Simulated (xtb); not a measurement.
**doublet [C2H4PSi]2− at GFN2-xTB**

Aim: a geometry optimisation of doublet [C2H4PSi]2−. The job is set up through a Python script.

The calculation is run with xtb 6.7.1.

10 further runs of the same task are left out: 4 for a known fault of the program, 3 that didn't finish, 3 set aside as unsound or not needed.

### 1 The molecule

The species is [C2H4PSi]2− (8 atoms), meant as a doublet with charge -2. SMILES of the parent species: `C#C[SiH-]P`. The shape is built from the SMILES string. This is one conformer, not always the lowest. That shape belongs to the parent species and isn't relaxed for this state. The run starts from this shape.

Bond lengths: C1–C2 1.205 Å, C2–Si3 1.816 Å, Si3–P4 2.207 Å, C1–H5 1.058 Å, Si3–H6 1.470 Å, P4–H7 1.453 Å, P4–H8 1.453 Å. Angles: C1–C2–Si3 179.9°, C2–Si3–P4 119.9°, C2–C1–H5 180.0°, C2–Si3–H6 120.0°, P4–Si3–H6 120.0°, Si3–P4–H7 93.7°, Si3–P4–H8 93.8°, H7–P4–H8 94.9°.

### 2 A geometry optimisation at GFN2-xTB

Contents of input.inp:

```
$opt
   maxdispl=2
   microcycle=5
   hessian=swart
$end
```

Contents of conf.xyz:

```xyz
8

C     -2.398744    0.198817   -0.212287
C     -1.281658   -0.200056    0.000801
Si     0.401834   -0.799406    0.321497
P      2.092344    0.620093    0.336733
H     -3.379655    0.549172   -0.399424
H      0.642783   -2.232995    0.541925
H      2.612296    0.159347   -0.939036
H      1.310800    1.705026   -0.231277
```

Contents of job.py:

```python
import subprocess
from rdkit import Chem
from rdkit.Chem import AllChem

molecule = Chem.AddHs(Chem.MolFromSmiles("C#C[SiH-]P"))
AllChem.EmbedMolecule(molecule, randomSeed=900)
AllChem.UFFOptimizeMolecule(molecule)
Chem.MolToXYZFile(molecule, "conf.xyz")
run = subprocess.run(["xtb", "conf.xyz", "-I", "input.inp", "-o", "lax", "--gfn", "2", "-c", "-2", "--uhf", "1"], capture_output=True, text=True)
print(run.stdout)
```

The run is started by

```console
$ python job.py
```

What it wrote:

```text
* xtb version 6.7.1
   ID    Z sym.   atoms
    1    6 C      1, 2
    2   14 Si     3
    3   15 P      4
    4    1 H      5-8

           -------------------------------------------------
          |                Calculation Setup                |
           -------------------------------------------------

          program call               : xtb conf.xyz -I input.inp -o lax --gfn 2 -c -2 --uhf 1
          coordinate file            : conf.xyz
          omp threads                :                     1

           -------------------------------------------------
          |                 G F N 2 - x T B                 |
           -------------------------------------------------

      * Hamiltonian:
        H0-scaling (s, p, d)           1.850000    2.230000    2.230000
        zeta-weighting                 0.500000
      * Dispersion:
        s8                             2.700000
        a1                             0.520000
        a2                             5.000000
        s9                             5.000000
      * Repulsion:
        kExp                           1.500000    1.000000
        rExp                           1.000000
      * Coulomb:
        alpha                          2.000000
        third order                    shell-resolved
        anisotropic                    true
        a3                             3.000000
        a5                             4.000000
        cn-shift                       1.200000
        cn-exp                         4.000000
        max-rad                        5.000000

          ...................................................
          :                      SETUP                      :
          :.................................................:
          :  # basis functions                  32          :
          :  # atomic orbitals                  30          :
          :  # shells                           14          :
          :  # electrons                        23          :
          :  max. iterations                   250          :
          :  Hamiltonian                  GFN2-xTB          :
          :  restarted?                      false          :
          :  GBSA solvation                  false          :
          :  PC potential                    false          :
          :  electronic temp.          300.0000000     K    :
          :  accuracy                    1.0000000          :
          :  -> integral cutoff          0.2500000E+02      :
          :  -> integral neglect         0.1000000E-07      :
          :  -> SCF convergence          0.1000000E-05 Eh   :
          :  -> wf. convergence          0.1000000E-03 e    :
          :  Broyden damping             0.4000000          :
          :  net charge                         -2          :
          :  unpaired electrons                  1          :
          ...................................................

 iter      E             dE          RMSdq      gap      omega  full diag
   1     -9.9176146 -0.991761E+01  0.143E+01    0.60       0.0  T
   2    -10.4066030 -0.488988E+00  0.925E+00    0.92       1.0  T
   3    -10.7042117 -0.297609E+00  0.119E+01    0.19       1.0  T
[... 21 lines of this table left out ...]
  25    -10.7362216 -0.796341E-11  0.257E-04    0.04     137.8  T

   *** convergence criteria satisfied after 25 iterations ***

         #    Occupation            Energy/Eh            Energy/eV
      -------------------------------------------------------------
         1        2.0000           -0.2914583              -7.9310
       ...           ...                  ...                  ...
         6        2.0000           -0.0770842              -2.0976
         7        2.0000           -0.0698042              -1.8995
         8        2.0000           -0.0674535              -1.8355
[... 8 lines of this table left out ...]
        17                          0.2535044               6.8982
       ...                                ...                  ...
        30                          1.7302702              47.0830
      -------------------------------------------------------------
                  HL-Gap            0.0015622 Eh            0.0425 eV
             Fermi-level            0.1209087 Eh            3.2901 eV

 SCC (total)                   0 d,  0 h,  0 min,  0.008 sec
 SCC setup                      ...        0 min,  0.000 sec (  1.499%)
 Dispersion                     ...        0 min,  0.000 sec (  0.383%)
 classical contributions        ...        0 min,  0.000 sec (  0.085%)
 integral evaluation            ...        0 min,  0.001 sec (  8.795%)
 iterations                     ...        0 min,  0.005 sec ( 72.004%)
 molecular gradient             ...        0 min,  0.001 sec ( 14.541%)
 printout                       ...        0 min,  0.000 sec (  2.495%)

[... 3 lines left out ...]
         :: total energy             -10.556029349063 Eh    ::
[... 32 lines left out ...]
          :   energy convergence         0.2000000E-04 Eh   :
          :   grad. convergence          0.2500000E-02 Eh/α :
[... 26 lines left out ...]
 * total energy  :   -10.5560293 Eh     change       -0.1098321E-10 Eh
[... 16 lines left out ...]
 * total energy  :   -10.5654967 Eh     change       -0.9467303E-02 Eh
[... 16 lines left out ...]
 * total energy  :   -10.5716958 Eh     change       -0.6199136E-02 Eh
[... 16 lines left out ...]
 * total energy  :   -10.5818035 Eh     change       -0.1010768E-01 Eh
[... 16 lines left out ...]
 * total energy  :   -10.5904948 Eh     change       -0.8691304E-02 Eh
[... 27 lines left out ...]
 * total energy  :   -10.5957366 Eh     change       -0.5241813E-02 Eh
[... 16 lines left out ...]
 * total energy  :   -10.5990192 Eh     change       -0.3282662E-02 Eh
[... 16 lines left out ...]
 * total energy  :   -10.6034816 Eh     change       -0.4462356E-02 Eh
[... 16 lines left out ...]
 * total energy  :   -10.6048962 Eh     change       -0.1414596E-02 Eh
[... 16 lines left out ...]
 * total energy  :   -10.6065051 Eh     change       -0.1608868E-02 Eh
[... 27 lines left out ...]
 * total energy  :   -10.6071702 Eh     change       -0.6651064E-03 Eh
[... 16 lines left out ...]
 * total energy  :   -10.6074279 Eh     change       -0.2577394E-03 Eh
[... 16 lines left out ...]
 * total energy  :   -10.6077109 Eh     change       -0.2829841E-03 Eh
[... 16 lines left out ...]
 * total energy  :   -10.6077628 Eh     change       -0.5193175E-04 Eh
[... 16 lines left out ...]
 * total energy  :   -10.6078253 Eh     change       -0.6246788E-04 Eh
[... 27 lines left out ...]
 * total energy  :   -10.6078572 Eh     change       -0.3192274E-04 Eh
[... 16 lines left out ...]
 * total energy  :   -10.6078715 Eh     change       -0.1432685E-04 Eh
[... 4 lines left out ...]
   *** GEOMETRY OPTIMIZATION CONVERGED AFTER 17 ITERATIONS ***
[... 2 lines left out ...]
 total energy gain   :        -0.0518422 Eh      -32.5315 kcal/mol
[... 15 lines left out ...]
 final structure:
[... 31 lines left out ...]
          |                Final Singlepoint                |
[... 18 lines left out ...]
          :  -> SCF convergence          0.1000000E-05 Eh   :
          :  -> wf. convergence          0.1000000E-03 e    :
[... 5 lines left out ...]
 iter      E             dE          RMSdq      gap      omega  full diag
   1    -10.7637637 -0.107638E+02  0.121E-04    0.67       0.0  T
   2    -10.7637637 -0.300560E-11  0.938E-05    0.67     376.9  T
   3    -10.7637637  0.639133E-11  0.770E-05    0.67     459.2  T

   *** convergence criteria satisfied after 3 iterations ***

         #    Occupation            Energy/Eh            Energy/eV
      -------------------------------------------------------------
         1        2.0000           -0.2961096              -8.0576
       ...           ...                  ...                  ...
         6        2.0000           -0.0752341              -2.0472
         7        2.0000           -0.0685706              -1.8659
         8        2.0000           -0.0629184              -1.7121
[... 8 lines of this table left out ...]
        17                          0.2461202               6.6973
       ...                                ...                  ...
        30                          1.6029517              43.6185
      -------------------------------------------------------------
                  HL-Gap            0.0247505 Eh            0.6735 eV
             Fermi-level            0.1101349 Eh            2.9969 eV

 SCC (total)                   0 d,  0 h,  0 min,  0.003 sec
 SCC setup                      ...        0 min,  0.000 sec (  3.561%)
 Dispersion                     ...        0 min,  0.000 sec (  0.646%)
 classical contributions        ...        0 min,  0.000 sec (  0.242%)
 integral evaluation            ...        0 min,  0.001 sec ( 23.534%)
 iterations                     ...        0 min,  0.001 sec ( 24.729%)
 molecular gradient             ...        0 min,  0.001 sec ( 40.979%)
 printout                       ...        0 min,  0.000 sec (  5.892%)

         :::::::::::::::::::::::::::::::::::::::::::::::::::::
         ::                     SUMMARY                     ::
         :::::::::::::::::::::::::::::::::::::::::::::::::::::
         :: total energy             -10.607871545349 Eh    ::
         :: gradient norm              0.002201074174 Eh/a0 ::
         :: HOMO-LUMO gap              0.673496182543 eV    ::
         ::.................................................::
         :: SCC energy               -10.763762008669 Eh    ::
         :: -> isotropic ES            0.405077597902 Eh    ::
         :: -> anisotropic ES         -0.050878925061 Eh    ::
         :: -> anisotropic XC          0.000061204692 Eh    ::
         :: -> dispersion             -0.007883203520 Eh    ::
         :: repulsion energy           0.155890463320 Eh    ::
         :: add. restraining           0.000000000000 Eh    ::
         :: total charge              -2.000000000000 e     ::
         :::::::::::::::::::::::::::::::::::::::::::::::::::::

           -------------------------------------------------
          |                Property Printout                |
           -------------------------------------------------

    * Orbital Energies and Occupations

         #    Occupation            Energy/Eh            Energy/eV
      -------------------------------------------------------------
         1        2.0000           -0.2961096              -8.0576
         2        2.0000           -0.2594525              -7.0601
         3        2.0000           -0.2200365              -5.9875
[... 19 lines of this table left out ...]
        23                          0.4730096              12.8712
       ...                                ...                  ...
        30                          1.6029517              43.6185
      -------------------------------------------------------------
                  HL-Gap            0.0247505 Eh            0.6735 eV
             Fermi-level            0.1101349 Eh            2.9969 eV

     #   Z          covCN         q      C6AA      α(0)
     1   6          1.909    -0.197    36.840     9.802
     2   6          1.856    -0.163    35.799     9.665
     3  14          2.700     0.243   186.723    30.010
[... 4 lines of this table left out ...]
     8   1          0.951    -0.180     9.427     4.799

 Mol. C6AA /au·bohr⁶  :       2724.606314
 Mol. C8AA /au·bohr⁸  :     110095.844925
 Mol. α(0) /au        :         95.005604

Wiberg/Mayer (AO) data.
largest (>0.10) Wiberg bond orders for each atom

 ---------------------------------------------------------------------------
     #   Z sym  total        # sym  WBO       # sym  WBO       # sym  WBO
 ---------------------------------------------------------------------------
     1   6      3.937 --     2      2.801     5      0.961
     2   6      3.845 --     1      2.801     3      0.908
     3  14      3.011 --     4      1.163     2      0.908     6      0.849
[... 4 lines of this table left out ...]
     8   1      0.957 --     4      0.930
 ---------------------------------------------------------------------------

Topologies differ in total number of bonds
Writing topology from bond orders to xtbtopo.mol

molecular dipole:
                 x           y           z       tot (Debye)
 q only:       -3.995      -1.369      -1.112
   full:       -3.358       0.007      -0.405       8.597
molecular quadrupole (traceless):
                xx          xy          yy          xz          yz          zz
 q only:      -26.527      -7.698      10.328      -4.752       2.041      16.200
  q+dip:      -18.620      -9.809       4.983      -4.473      -1.893      13.637
   full:      -18.782      -7.737       6.621      -5.018      -2.518      12.161

           -------------------------------------------------
          |                Geometry Summary                 |
           -------------------------------------------------

      molecular mass/u    :       87.1124955
   center of mass at/Å    :        0.3247285      -0.1608862       0.0176439
  moments of inertia/u·Å² :        0.4371952E+02   0.2353247E+03   0.2694307E+03
rotational constants/cm⁻¹ :        0.3855860E+00   0.7163561E-01   0.6256759E-01

 * 2 selected distances

     #   Z          #   Z                                           value/Å
     1   6          2   6                                         1.2174892 (min)
     3  14          4  15                                         2.1878270 (max)

 * 2 distinct bonds (by element types)

   Z      Z             #   av. dist./Å        max./Å        min./Å
   6 C    6 C           1     1.2174892     1.2174892     1.2174892
  14 Si  15 P           1     2.1878270     2.1878270     2.1878270

optimized geometry written to: xtbopt.xyz

           -------------------------------------------------
          | TOTAL ENERGY              -10.607871545349 Eh   |
          | GRADIENT NORM               0.002201074174 Eh/α |
          | HOMO-LUMO GAP               0.673496182543 eV   |
           -------------------------------------------------

------------------------------------------------------------------------
------------------------------------------------------------------------
 total:
 * wall-time:     0 d,  0 h,  0 min,  0.088 sec
 *  cpu-time:     0 d,  0 h,  0 min,  0.088 sec
 * ratio c/w:     1.000 speedup
 SCF:
 * wall-time:     0 d,  0 h,  0 min,  0.008 sec
 *  cpu-time:     0 d,  0 h,  0 min,  0.008 sec
 * ratio c/w:     1.000 speedup
 ANC optimizer:
 * wall-time:     0 d,  0 h,  0 min,  0.072 sec
 *  cpu-time:     0 d,  0 h,  0 min,  0.072 sec
 * ratio c/w:     1.000 speedup
```

It also wrote xtbopt.xyz:

```text
8
 energy: -10.607871545349 gnorm: 0.002201074174 xtb: 6.7.1 (unknown-commit)
C           -2.41880972855267        0.15179459356931       -0.13043146698409
C           -1.34058974096809       -0.39690561303455        0.00613104683974
Si           0.44098176296022       -0.94226337020464       -0.33769190254585
P            1.92589756336229        0.47373644526624        0.42162063699788
H           -3.36918189030554        0.63239667756103       -0.19534686944237
H            0.49626217741520       -1.96748938482792        0.79771871416583
H            2.87846195364865        0.40761356552477       -0.69015340151258
H            1.38697790278419        1.64111508631809       -0.45291475719215
```

It took 0.31 s on 1 thread of Arm Neoverse V1, shared host.

Step by step:

```csv
step,energy from the first frame kept (eV)
0,0.0000
1,-0.2576
2,-0.4263
3,-0.7013
4,-0.9379
5,-1.0805
6,-1.1698
7,-1.2912
8,-1.3297
9,-1.3735
10,-1.3916
11,-1.3986
12,-1.4063
13,-1.4077
14,-1.4094
15,-1.4103
16,-1.4107
```

After the run. Bond lengths: C1–C2 1.217 Å, C2–Si3 1.895 Å, Si3–P4 2.188 Å, C1–H5 1.067 Å, Si3–H6 1.531 Å, P4–H7 1.466 Å, P4–H8 1.555 Å. Angles: C1–C2–Si3 160.4°, C2–Si3–P4 112.9°, C2–C1–H5 177.0°, C2–Si3–H6 95.3°, P4–Si3–H6 98.7°, Si3–P4–H7 98.5°, Si3–P4–H8 93.2°, H7–P4–H8 80.4°.

### 3 Results

Level: GFN2-xTB.

```
                      quantity          value
       total energy at the end   -10.60787 Eh
   HOMO energy (partly filled)        3.35 eV
                   LUMO energy        4.03 eV
             dispersion energy  -20.70 kJ/mol
mean polarisability (D4 model)     95.0 bohr³
```

**Reading.** At the final geometry: Bond lengths: C1–C2 1.217 Å, C2–Si3 1.895 Å, Si3–P4 2.188 Å, C1–H5 1.067 Å, Si3–H6 1.531 Å, P4–H7 1.466 Å, P4–H8 1.555 Å. Angles: C1–C2–Si3 160.4°, C2–Si3–P4 112.9°, C2–C1–H5 177.0°, C2–Si3–H6 95.3°, P4–Si3–H6 98.7°, Si3–P4–H7 98.5°, Si3–P4–H8 93.2°, H7–P4–H8 80.4°. The optimisation took 17 steps and changed the energy by -1.411 eV. Mulliken charges run from -1.26 on P4 to +0.24 on Si3. The HOMO lies at positive energy, 3.35 eV: the electron is unbound at this level or held by a compact basis; values depend on the basis.
